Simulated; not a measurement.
**SiMo3: one candidate of a structure search**

Where does this trial cell of SiMo3 go when cell and atoms are let free?

Computed with an electronic-structure code (DFT PBE, scalar-relativistic, plane waves, PAW, unless a step's input says otherwise).

1 further run of the same task is left out (it didn't finish). Runs told in other sessions of the task aren't counted.

### Step 1. The starting structure

The structure is trigonal, space group R-3m (No. 166). The conventional cell has a = 4.988 Å, b = 4.988 Å, c = 9.726 Å, α = 90.00°, β = 90.00°, γ = 120.00°. Around Si (site symmetry -3m) lie 6 Mo at 2.17 Å. Around Mo (site symmetry 2/m) lie 2 Si at 2.17 Å.

Coordinates:

```
CELL_PARAMETERS angstrom
2.49380 1.43979 3.24215
-2.49380 1.43979 3.24215
0.00000 -2.87959 3.24215
ATOMIC_POSITIONS crystal
Si 0.00000 0.00000 0.00000
Mo 0.00000 0.00000 0.50000
Mo 0.50000 0.00000 0.00000
Mo 0.00000 0.50000 0.00000
```

Recipe of the guess: random cell by space group and Wyckoff sites (R-3m, No. 166). The dimensions are guesses.

### Step 2. The guess as it stands, on a coarse mesh

input.yaml

```yaml
crystal:
  lattice:
    - [2.49379757, 1.4397947, 3.24214792]
    - [-2.49379757, 1.4397947, 3.24214792]
    - [0.0, -2.87958939, 3.24214792]
  atoms:
    - { symbol: Si, position: [0.0, 0.0, 0.0] }
    - { symbol: Mo, position: [0.0, 0.0, 0.5] }
    - { symbol: Mo, position: [0.5, 0.0, 0.0] }
    - { symbol: Mo, position: [0.0, 0.5, 0.0] }
basis:
  ecutwfc: 420
kpoints:
  mp_grid: { grid: [6, 6, 6] }
hamiltonian:
  xc: pbe
scf:
  occupations: { method: gaussian, width: 0.1 }
  lower_state_search: "off"
output:
  forces: true
  stress: true
  eigenvalues: true
```

Started as:

```sh
> dft run input.yaml --threads 1 --pin off --max-ram 2560MiB --backend cpu --events-out ev --progress --plain --runs-dir out
```

Log (excerpt; [...] marks lines left out):

```text
Warning: RAYON_NUM_THREADS=1 ignored (pool sized by the plan → 1); use --threads N
[...]
Pseudopotentials: kind: paw
Pseudopotential: Si, paw, valence charge 4, recommended cutoff 420 eV (normal), Si.paw
Pseudopotential: Mo, paw, valence charge 14, recommended cutoff 420 eV (normal), Mo.paw
Functional definition: PBE
[...]
Crystal: 4 atoms, lattice volume = 69.847 Å³
Basis set: ecut = 420 eV, 1355 PW (Γ), exchange–correlation on 60×60×60 points (8 copies of the dense FFT grid, shifted against one another)
Bands: 28, of which v1, the nominal top of the filled ones, is band 23 counted from 1 (22 counted from 0)
Symmetry: 12 space group operations
Space group: R-3m (ITA 166), of the structure as read, at distance tolerance 4.1e-5 Å
k-points: 32 of 216
[...]
SCF iter   1: F=—  HF=-15493.593325 eV  |F-HF|=—  |Δ(HF+E_count)|=         —  Δρ=1.60e-2  dr2=2.15e-1  ethr=1.77e-3  ⟨swp⟩=6.2  Hψ=3910  notcnv=0
[...]
SCF iter   7: F=-15493.540187 eV  HF=-15493.540187 eV  |F-HF|=4.39e-9  |Δ(HF+E_count)|=   2.40e-7  Δρ=5.25e-6  dr2=2.94e-8  ethr=2.17e-10  ⟨swp⟩=7.9  Hψ=3894  notcnv=0
[...]
SCF converged after 7 iterations
Free energy (F): -15493.540187 eV
[...]
E sigma→0 (E₀):  -15493.530401 eV
Entropy (-TS):   -0.019573 eV (-4.893 meV/atom)
Fermi energy:    15.212298 eV
[...]
--- Forces (eV/Å), atoms counted from 1 ---
  atom   1  Si     0.00000000     0.00000000     0.00000000
  atom   2  Mo     0.00000000    -0.00000000     0.00000000
  atom   3  Mo     0.00000000    -0.00000000     0.00000000
  atom   4  Mo     0.00000000     0.00000000    -0.00000000
[...]
--- Stress (GPa, compression-positive) ---
       53.607695       0.000000       0.000000
        0.000000      53.607695       0.000000
       -0.000000       0.000000      58.727633
  P = ⅓ Tr σ = 55.3143 GPa (553.143 kbar)
--- Band table (eV; the first three rows and the last of 32) ---
[...]
```

Wall time 3.9 s (1 thread of Arm Neoverse V1, shared host); peak memory 0.34 GiB.

Read-out: pressure 55.3 GPa, largest force 0.00 eV/Å, gap on this mesh none (metal). A guess like this is first relaxed loosely on the coarse mesh.

### Step 3. A loose first relaxation

input.yaml, as its differences from that of step 2:

```diff
@@ -23 +23,6 @@
   eigenvalues: true
+relax:
+  adjacent_minimum: "off"
+  f_tol: 0.04
+  max_steps: 70
+  cell: { stress_tol: 0.4 }
```

Started as:

```sh
> dft run input.yaml --threads 1 --pin off --max-ram 2560MiB --backend cpu --events-out ev --progress --plain --runs-dir out
```

Log:

```text
Warning: RAYON_NUM_THREADS=1 ignored (pool sized by the plan → 1); use --threads N
Engine: dft, aarch64-unknown-linux-gnu
Pseudopotentials: kind: paw
Pseudopotential: Si, paw, valence charge 4, recommended cutoff 420 eV (normal), Si.paw
Pseudopotential: Mo, paw, valence charge 14, recommended cutoff 420 eV (normal), Mo.paw
Functional definition: PBE
  parameter kappa = 0.804
  parameter beta = 0.06672455060314922
  exchange = pbe_x(kappa = kappa, mu = beta*pi^2/3)
  correlation = pbe_c(beta = beta)
Crystal: 4 atoms, lattice volume = 69.847 Å³
Basis set: ecut = 420 eV, 1355 PW (Γ), exchange–correlation on 60×60×60 points (8 copies of the dense FFT grid, shifted against one another)
Bands: 28, of which v1, the nominal top of the filled ones, is band 23 counted from 1 (22 counted from 0)
Symmetry: 12 space group operations
Space group: R-3m (ITA 166), of the structure as read, at distance tolerance 4.1e-5 Å
k-points: 32 of 216
Non-local potential: Si, projectors of the file, l = 0: 2, l = 1: 2, l = 2: 2
Non-local potential: Mo, projectors of the file, l = 0: 3, l = 1: 2, l = 2: 2, l = 3: 1
PAW form: soft (Blöchl's): semilocal exchange-correlation on the pseudo side does not see the compensation charge
PAW one-centre angular grid: Si, 110 points (default); XC on 64 Gauss nodes
PAW one-centre angular grid: Mo, 590 points (default); XC on 64 Gauss nodes
Initial density: superposition of atomic densities (neutral atoms: chi_scale 0, normalization atom), corrected by the library's trained network
Initial wavefunctions: pseudopotential atomic-orbital guess
Functional: x = pbe(κ = 0.804, μ = 0.2195149727645171), c = pbe(β = 0.06672455060314922)
SCF iter   1: F=—  HF=-15493.593325 eV  |F-HF|=—  |Δ(HF+E_count)|=         —  Δρ=1.60e-2  dr2=2.15e-1  ethr=1.77e-3  ⟨swp⟩=6.2  Hψ=3910  notcnv=0
preconditioner: auto → Kerker (q_TF=auto, 2.545 Å⁻¹)  [metal: Δε(μ)=0.036 eV  Ē_g=4.624 eV  σ=0.100 eV  W_gap=0.20  n_scr=20 (ndim 8)  ℏωp=20.8 eV  f_vac=0.001  D(μ)=3.74/eV (n_scr^D=32)]
SCF iter   2: F=—  HF=-15493.556221 eV  |F-HF|=—  |Δ(HF+E_count)|=   3.71e-2  Δρ=8.71e-3  dr2=6.24e-2  ethr=4.68e-4  ⟨swp⟩=1.2  Hψ=1161  notcnv=0
SCF iter   3: F=—  HF=-15493.540240 eV  |F-HF|=—  |Δ(HF+E_count)|=   1.60e-2  Δρ=1.24e-3  dr2=1.30e-3  ethr=1.36e-4  ⟨swp⟩=2.0  Hψ=1227  notcnv=0  defer=1
SCF iter   4: F=—  HF=-15493.540195 eV  |F-HF|=—  |Δ(HF+E_count)|=   4.46e-5  Δρ=3.63e-4  dr2=1.45e-4  ethr=2.83e-6  ⟨swp⟩=2.6  Hψ=1373  notcnv=0  defer=1
SCF iter   5: F=—  HF=-15493.540203 eV  |F-HF|=—  |Δ(HF+E_count)|=   7.84e-6  Δρ=9.46e-5  dr2=7.33e-6  ethr=3.16e-7  ⟨swp⟩=2.1  Hψ=1103  notcnv=0  defer=1
SCF iter   6: F=—  HF=-15493.540187 eV  |F-HF|=—  |Δ(HF+E_count)|=   1.62e-5  Δρ=2.50e-5  dr2=4.73e-7  ethr=1.59e-8  ⟨swp⟩=2.0  Hψ=1183  notcnv=0  defer=8
SCF iter   7: F=-15493.540187 eV  HF=-15493.540187 eV  |F-HF|=4.40e-9  |Δ(HF+E_count)|=   2.40e-7  Δρ=5.25e-6  dr2=2.94e-8  ethr=2.17e-10  ⟨swp⟩=7.9  Hψ=3894  notcnv=0
SCF 1 converged in 7 iterations: F = -15493.540187 eV  dr2 = 2.94e-8
relax step   1: F+E_penalty+E_count = -15493.54018732 eV  Δ(F+E_penalty+E_count) = +0.000e0 eV  max|allowed force component| = 2.768e-29 eV/Å  Δτ_max = 0.0000 Å  P = +55.314 GPa  Ω = 69.847 Å³  (7 SCF iters, dr2 threshold 1.00e-7 eV, accepted)
Crystal: 4 atoms, lattice volume = 80.625 Å³
Basis set: ecut = 420 eV, 1595 PW (Γ), exchange–correlation on 60×60×60 points (8 copies of the dense FFT grid, shifted against one another)
Initial density: handed on by an earlier stage of this run
Initial wavefunctions: those handed on with the density
iter 1 solved again at ethr=6.31e-4 eV; its pass at ethr=3.10e-3 eV (dr2=2.90e-1 eV) is discarded
SCF iter   1: F=—  HF=-15496.093154 eV  |F-HF|=—  |Δ(HF+E_count)|=         —  Δρ=1.26e-2  dr2=2.91e-1  ethr=6.31e-4  ⟨swp⟩=1.0  Hψ=5293  notcnv=0
preconditioner: auto → Kerker (q_TF=auto, 2.485 Å⁻¹)  [metal: Δε(μ)=0.003 eV  Ē_g=4.000 eV  σ=0.100 eV  W_gap=0.02  n_scr=20 (ndim 8)  ℏωp=19.4 eV  f_vac=0.008  D(μ)=5.57/eV (n_scr^D=56)]
SCF iter   2: F=—  HF=-15496.042524 eV  |F-HF|=—  |Δ(HF+E_count)|=   5.06e-2  Δρ=6.82e-3  dr2=9.71e-2  ethr=6.31e-4  ⟨swp⟩=1.0  Hψ=896  notcnv=0
SCF iter   3: F=—  HF=-15496.017476 eV  |F-HF|=—  |Δ(HF+E_count)|=   2.50e-2  Δρ=1.52e-3  dr2=4.15e-3  ethr=2.11e-4  ⟨swp⟩=2.0  Hψ=1217  notcnv=0
SCF iter   4: F=—  HF=-15496.016691 eV  |F-HF|=—  |Δ(HF+E_count)|=   7.85e-4  Δρ=4.69e-4  dr2=2.87e-4  ethr=9.02e-6  ⟨swp⟩=2.2  Hψ=1321  notcnv=0
SCF iter   5: F=—  HF=-15496.016735 eV  |F-HF|=—  |Δ(HF+E_count)|=   4.43e-5  Δρ=1.36e-4  dr2=2.39e-5  ethr=6.23e-7  ⟨swp⟩=2.1  Hψ=1093  notcnv=0
SCF iter   6: F=—  HF=-15496.016754 eV  |F-HF|=—  |Δ(HF+E_count)|=   1.83e-5  Δρ=3.25e-5  dr2=1.02e-6  ethr=5.19e-8  ⟨swp⟩=2.0  Hψ=1206  notcnv=0
SCF iter   7: F=-15496.016754 eV  HF=-15496.016754 eV  |F-HF|=8.47e-8  |Δ(HF+E_count)|=   5.81e-7  Δρ=1.10e-5  dr2=1.43e-7  ethr=8.70e-10  ⟨swp⟩=6.4  Hψ=3595  notcnv=0
SCF 2 converged in 7 iterations: F = -15496.016754 eV  dr2 = 1.43e-7
relax step   2: F+E_penalty+E_count = -15496.01675438 eV  Δ(F+E_penalty+E_count) = -2.477e0 eV  max|allowed force component| = 6.177e-30 eV/Å  Δτ_max = 0.0000 Å  P = +21.806 GPa  Ω = 80.625 Å³  energy of the carried Pulay correction = -2.793e-3 eV  (7 SCF iters, dr2 threshold 4.00e-7 eV, accepted)
Crystal: 4 atoms, lattice volume = 88.475 Å³
Basis set: ecut = 420 eV, 1703 PW (Γ), exchange–correlation on 60×60×60 points (8 copies of the dense FFT grid, shifted against one another)
iter 1 solved again at ethr=4.17e-4 eV; its pass at ethr=3.10e-3 eV (dr2=1.92e-1 eV) is discarded
SCF iter   1: F=—  HF=-15496.796487 eV  |F-HF|=—  |Δ(HF+E_count)|=         —  Δρ=9.96e-3  dr2=1.97e-1  ethr=4.17e-4  ⟨swp⟩=1.1  Hψ=4745  notcnv=0
preconditioner: auto → LDOS  [metal: Δε(μ)=0.017 eV  Ē_g=3.659 eV  σ=0.100 eV  W_gap=0.10  n_scr=20 (ndim 8)  ℏωp=18.5 eV  f_vac=0.012  D(μ)=6.41/eV (n_scr^D=64)  β→1.0]
SCF iter   2: F=—  HF=-15496.754306 eV  |F-HF|=—  |Δ(HF+E_count)|=   4.22e-2  Δρ=5.66e-3  dr2=2.10e-2  ethr=4.17e-4  ⟨swp⟩=2.1  Hψ=1399  notcnv=0
preconditioner: auto → Kerker (q_TF=auto, 2.447 Å⁻¹)  [metal: Δε(μ)=0.027 eV  Ē_g=3.703 eV  σ=0.100 eV  W_gap=0.15  n_scr=20 (ndim 8)  ℏωp=18.5 eV  f_vac=0.008  D(μ)=5.55/eV (n_scr^D=56)  β→0.5]
SCF iter   3: F=—  HF=-15496.750255 eV  |F-HF|=—  |Δ(HF+E_count)|=   4.05e-3  Δρ=1.54e-3  dr2=1.57e-3  ethr=4.57e-5  ⟨swp⟩=2.5  Hψ=1691  notcnv=0
SCF iter   4: F=—  HF=-15496.750303 eV  |F-HF|=—  |Δ(HF+E_count)|=   4.78e-5  Δρ=4.88e-4  dr2=2.83e-4  ethr=3.41e-6  ⟨swp⟩=2.5  Hψ=1428  notcnv=0
SCF iter   5: F=—  HF=-15496.750291 eV  |F-HF|=—  |Δ(HF+E_count)|=   1.13e-5  Δρ=1.16e-4  dr2=2.40e-5  ethr=6.16e-7  ⟨swp⟩=2.0  Hψ=1153  notcnv=0
SCF iter   6: F=—  HF=-15496.750292 eV  |F-HF|=—  |Δ(HF+E_count)|=   3.78e-7  Δρ=4.04e-5  dr2=2.69e-6  ethr=5.22e-8  ⟨swp⟩=2.2  Hψ=1133  notcnv=0
SCF iter   7: F=-15496.750293 eV  HF=-15496.750293 eV  |F-HF|=1.26e-7  |Δ(HF+E_count)|=   1.26e-6  Δρ=9.91e-6  dr2=1.01e-7  ethr=8.70e-10  ⟨swp⟩=7.1  Hψ=3775  notcnv=0
SCF 3 converged in 7 iterations: F = -15496.750293 eV  dr2 = 1.01e-7
relax step   3: F+E_penalty+E_count = -15496.75029317 eV  Δ(F+E_penalty+E_count) = -7.335e-1 eV  max|allowed force component| = 5.364e-29 eV/Å  Δτ_max = 0.0000 Å  P = +7.051 GPa  Ω = 88.475 Å³  energy of the carried Pulay correction = -4.541e-3 eV  (7 SCF iters, dr2 threshold 4.00e-7 eV, accepted)
[... from here on, the SCF cycles and remarks between the steps are left out ...]
relax step   4: F+E_penalty+E_count = -15496.95556010 eV  Δ(F+E_penalty+E_count) = -2.053e-1 eV  max|allowed force component| = 1.729e-29 eV/Å  Δτ_max = 0.0000 Å  P = +0.653 GPa  Ω = 93.184 Å³  energy of the carried Pulay correction = -5.447e-3 eV  (6 SCF iters, dr2 threshold 4.00e-7 eV, accepted)
relax step   5: F+E_penalty+E_count = -15497.12697978 eV  Δ(F+E_penalty+E_count) = -1.714e-1 eV  max|allowed force component| = 3.055e-29 eV/Å  Δτ_max = 0.0000 Å  P = -0.247 GPa  Ω = 94.022 Å³  energy of the carried Pulay correction = -5.480e-3 eV  (6 SCF iters, dr2 threshold 4.00e-7 eV, accepted)
relax step   6: F+E_penalty+E_count = -15497.25982001 eV  Δ(F+E_penalty+E_count) = -1.328e-1 eV  max|allowed force component| = 1.358e-29 eV/Å  Δτ_max = 0.0000 Å  P = -2.295 GPa  Ω = 95.456 Å³  energy of the carried Pulay correction = -5.640e-3 eV  (6 SCF iters, dr2 threshold 4.00e-7 eV, accepted)
relax step   7: F+E_penalty+E_count = -15497.32134218 eV  Δ(F+E_penalty+E_count) = -6.152e-2 eV  max|allowed force component| = 1.348e-29 eV/Å  Δτ_max = 0.0000 Å  P = -0.126 GPa  Ω = 93.214 Å³  energy of the carried Pulay correction = -5.025e-3 eV  (6 SCF iters, dr2 threshold 4.00e-7 eV, accepted)
relax step   8: F+E_penalty+E_count = -15497.33172351 eV  Δ(F+E_penalty+E_count) = -1.038e-2 eV  max|allowed force component| = 2.314e-29 eV/Å  Δτ_max = 0.0000 Å  P = +0.185 GPa  Ω = 93.143 Å³  energy of the carried Pulay correction = -5.052e-3 eV  (5 SCF iters, dr2 threshold 4.00e-7 eV, accepted)
relax step   9: F+E_penalty+E_count = -15497.47740801 eV  Δ(F+E_penalty+E_count) = -1.457e-1 eV  max|allowed force component| = 1.762e-29 eV/Å  Δτ_max = 0.0000 Å  P = +2.169 GPa  Ω = 93.143 Å³  stress off target by 4.99e0 GPa  SCF on the basis re-selected at this cell (its energy is not comparable with the rows above)  (6 SCF iters)
relax step  10: F+E_penalty+E_count = -15497.51906939 eV  Δ(F+E_penalty+E_count) = -4.166e-2 eV  max|allowed force component| = 1.118e-29 eV/Å  Δτ_max = 0.0000 Å  P = +0.581 GPa  Ω = 94.639 Å³  energy of the carried Pulay correction = -2.360e-4 eV  (6 SCF iters, dr2 threshold 4.00e-7 eV, accepted)
relax step  11: F+E_penalty+E_count = -15497.52686381 eV  Δ(F+E_penalty+E_count) = -7.794e-3 eV  max|allowed force component| = 2.969e-29 eV/Å  Δτ_max = 0.0000 Å  P = +0.115 GPa  Ω = 95.205 Å³  energy of the carried Pulay correction = -3.195e-4 eV  (5 SCF iters, dr2 threshold 4.00e-7 eV, accepted)
iter 1 solved again at ethr=1.07e-7 eV; its pass at ethr=3.10e-3 eV (dr2=4.92e-5 eV) is discarded
SCF iter   1: F=—  HF=-15497.527039 eV  |F-HF|=—  |Δ(HF+E_count)|=         —  Δρ=1.07e-4  dr2=9.16e-7  ethr=1.07e-7  ⟨swp⟩=3.9  Hψ=6521  notcnv=0
preconditioner: auto → LDOS  [metal: Δε(μ)=0.002 eV  Ē_g=3.765 eV  σ=0.100 eV  W_gap=0.01  n_scr=14 (ndim 8)  ℏωp=17.8 eV  f_vac=0.034  D(μ)=8.28/eV (n_scr^D=112)  β→1.0]
SCF iter   2: F=—  HF=-15497.527177 eV  |F-HF|=—  |Δ(HF+E_count)|=   1.38e-4  Δρ=1.32e-5  dr2=1.14e-7  ethr=1.99e-9  ⟨swp⟩=2.0  Hψ=1635  notcnv=0
SCF iter   3: F=—  HF=-15497.527177 eV  |F-HF|=—  |Δ(HF+E_count)|=   3.97e-8  Δρ=4.65e-6  dr2=1.52e-8  ethr=2.47e-10  ⟨swp⟩=2.1  Hψ=1613  notcnv=0
SCF iter   4: F=-15497.527177 eV  HF=-15497.527177 eV  |F-HF|=2.62e-9  |Δ(HF+E_count)|=   9.30e-9  Δρ=1.28e-6  dr2=1.11e-9  ethr=5.57e-12  ⟨swp⟩=5.7  Hψ=3264  notcnv=0
SCF 12 converged in 4 iterations: F = -15497.527177 eV  dr2 = 1.11e-9
relax step  12: F+E_penalty+E_count = -15497.52717736 eV  Δ(F+E_penalty+E_count) = -3.136e-4 eV  max|allowed force component| = 3.681e-29 eV/Å  Δτ_max = 0.0000 Å  P = +0.112 GPa  Ω = 95.205 Å³  stress off target by 1.20e-1 GPa  SCF on the basis re-selected at this cell (its energy is not comparable with the rows above)  (4 SCF iters)
basis re-selected at this cell: Δ(F+E_penalty+E_count) = -3.136e-4 eV, ΔP = -0.003 GPa vs the last step (what re-selecting the basis moved, of the pressure what is left beyond the Pulay correction that the steps carried, after the strain that the cell walked since its last selection, with what the two solves' SCF thresholds leave and, on support functions, any second-order correction that the steps lacked; it is no measure of the basis error at this ecutwfc). This SCF's stress stands 1.20e-1 GPa from its target on what of the cell is left free (relax.cell.stress_tol is 4.00e-1 GPa) and its largest allowed force component is 3.68e-29 eV/Å (relax.f_tol is 4.00e-2 eV/Å): within both
SCF converged after 4 iterations
Free energy (F): -15497.527177 eV
Harris-Foulkes:  -15497.527177 eV  (|F-HF|=2.62e-9)
Internal energy: -15497.485790 eV  (E = F + TS)
E sigma→0 (E₀):  -15497.506484 eV
Entropy (-TS):   -0.041387 eV (-10.347 meV/atom)
Fermi energy:    10.040045 eV
--- Per-component energies (eV) ---
  E_band       = -582.825438
  E_kinetic    = 1363.712871
  E_local      = -4787.054076  (includes V_loc(G=0)·N_el)
  E_nonlocal   = 462.696622
  E_hartree    = 1771.281817
  E_xc         = -600.417462
  E_vxc        = -726.650227  (∫ρ·V_xc dr)
  E_paw        = -10119.222788  (= ΣΔE_a)
  E_vpaw       = -438.094688  (= ΣTr[D̂ρ^β])
  E_aug_tail   = 0.000129  (compensation charges beyond the density's cutoff)
  E_ewald      = -3588.482902
  E_smearing   = -0.041387  (= −TS)
  E_closure    = 0.000000  (closes the sum)
  Σ components = -15497.527177   (vs F -15497.527177, Δ=0.00e0)
--- Forces (eV/Å), atoms counted from 1 ---
  atom   1  Si    -0.00000000     0.00000000     0.00000000
  atom   2  Mo     0.00000000    -0.00000000     0.00000000
  atom   3  Mo    -0.00000000     0.00000000    -0.00000000
  atom   4  Mo     0.00000000    -0.00000000     0.00000000
  max |Σ_I F_I| component: 5.47e-29 eV/Å
--- Stress (GPa, compression-positive) ---
        0.108449       0.000000       0.000000
        0.000000       0.108449       0.000000
        0.000000       0.000000       0.119624
  P = ⅓ Tr σ = 0.1122 GPa (1.122 kbar)
--- Band table (eV; the first three rows and the last of 32) ---
  k-point 0: bands = ["-50.7893", "-50.4030", "-50.4030", "-26.1472", "-25.2231", "-25.2231", "-24.8492", "-24.5206", "-24.5206", "-24.0403", "-23.7699", "-23.7699", "1.2400", "5.1030", "6.3668", "6.8849", "6.8849", "7.4923", "8.3492", "8.3492", "9.4938", "10.4195", "10.4195", "10.6259", "10.6259", "12.5597", "12.7722", "12.7722"]
  k-point 1: bands = ["-50.7672", "-50.4266", "-50.4031", "-26.0376", "-25.2065", "-25.1448", "-24.8298", "-24.5420", "-24.5209", "-24.1033", "-23.9230", "-23.7973", "1.4128", "5.4172", "6.5694", "6.9617", "7.2481", "7.6775", "8.2342", "8.4367", "8.7378", "9.8016", "10.3658", "10.6968", "11.3453", "12.1619", "12.4338", "12.6590"]
  k-point 2: bands = ["-50.7099", "-50.4871", "-50.4033", "-25.7831", "-25.1172", "-24.9282", "-24.7789", "-24.5998", "-24.5225", "-24.3173", "-24.3105", "-23.8297", "1.8072", "6.1431", "7.0048", "7.0679", "7.4739", "8.1647", "8.1684", "8.5587", "8.7513", "9.3597", "10.2852", "10.5220", "10.7152", "11.4038", "11.8700", "12.1179"]
  k-point 31: bands = ["-50.7890", "-50.4030", "-50.4030", "-26.1493", "-25.2231", "-25.2231", "-24.8590", "-24.5183", "-24.5183", "-24.0401", "-23.7700", "-23.7700", "3.2839", "3.8166", "5.7055", "6.6634", "6.6634", "7.0538", "7.6135", "7.6135", "8.7308", "9.8153", "9.8153", "12.0992", "12.4721", "12.6875", "12.6875", "12.9846"]
--- Relaxed structure (10 steps of the walk, 10 accepted, 2 SCFs on fresh bases) ---
  F+E_penalty+E_count = -15497.52717736 eV   max|allowed force component| = 3.681e-29 eV/Å   (the final SCF, on the basis selected at the relaxed cell)
  cell:  # Å, volume = 95.2055 Å³
    - [2.531970937007073, 1.4618341042651308, 4.287004728287228]
    - [-2.531970937007073, 1.4618341042651308, 4.287004728287228]
    - [-1.386896843498555e-33, -2.923668201918897, 4.287004730541651]
  atoms:
    - { symbol: Si, position: [5.879261293694976e-35, 1.0844329022056531e-34, 1.1200801107551884e-34] }
    - { symbol: Mo, position: [0.0, 0.0, 0.5] }
    - { symbol: Mo, position: [0.5, 2.7755575615628914e-17, -2.7755575615628914e-17] }
    - { symbol: Mo, position: [2.7755575615628914e-17, 0.5, -2.7755575615628914e-17] }
```

Wall time 57 s (1 thread of Arm Neoverse V1, shared host); peak memory 0.39 GiB.

The steps of the relaxation:

```
step  E - E(step 1) (eV/cell)  largest force component (eV/Å)  pressure (GPa)  volume (Å³)
   1                   0.0000                          0.0000           55.31        69.85
   2                  -2.4766                          0.0000           21.81        80.63
   3                  -3.2101                          0.0000            7.05        88.48
   4                  -3.4154                          0.0000            0.65        93.18
   5                  -3.5868                          0.0000           -0.25        94.02
   6                  -3.7196                          0.0000           -2.29        95.46
   7                  -3.7812                          0.0000           -0.13        93.21
   8                  -3.7915                          0.0000            0.18        93.14
   9                  -3.9372                          0.0000            2.17        93.14
  10                  -3.9789                          0.0000            0.58        94.64
  11                  -3.9867                          0.0000            0.12        95.21
  12                  -3.9870                          0.0000            0.11        95.21
```

Step 1 is the start. Steps 9, 12 each repeat the geometry before them on a plane-wave basis chosen anew, so the energy can jump there without any move.

Lengths and angles in the start's conventional setting:

|  | before | after | change |
| --- | --- | --- | --- |
| a (Å) | 4.988 | 5.064 | +1.5 % |
| b (Å) | 4.988 | 5.064 | +1.5 % |
| c (Å) | 9.726 | 12.861 | +32.2 % |
| volume (Å³/atom) | 17.46 | 23.80 | +36.3 % |
| shortest distance (Å) | 2.168 | 2.532 | +16.8 % |
| space group (0.01 Å) | R-3m | R-3m | same |

Forces and stress were held to the start's 12 operations: a distortion of lower symmetry was not tested.

(Continued in part 2 of 2.)
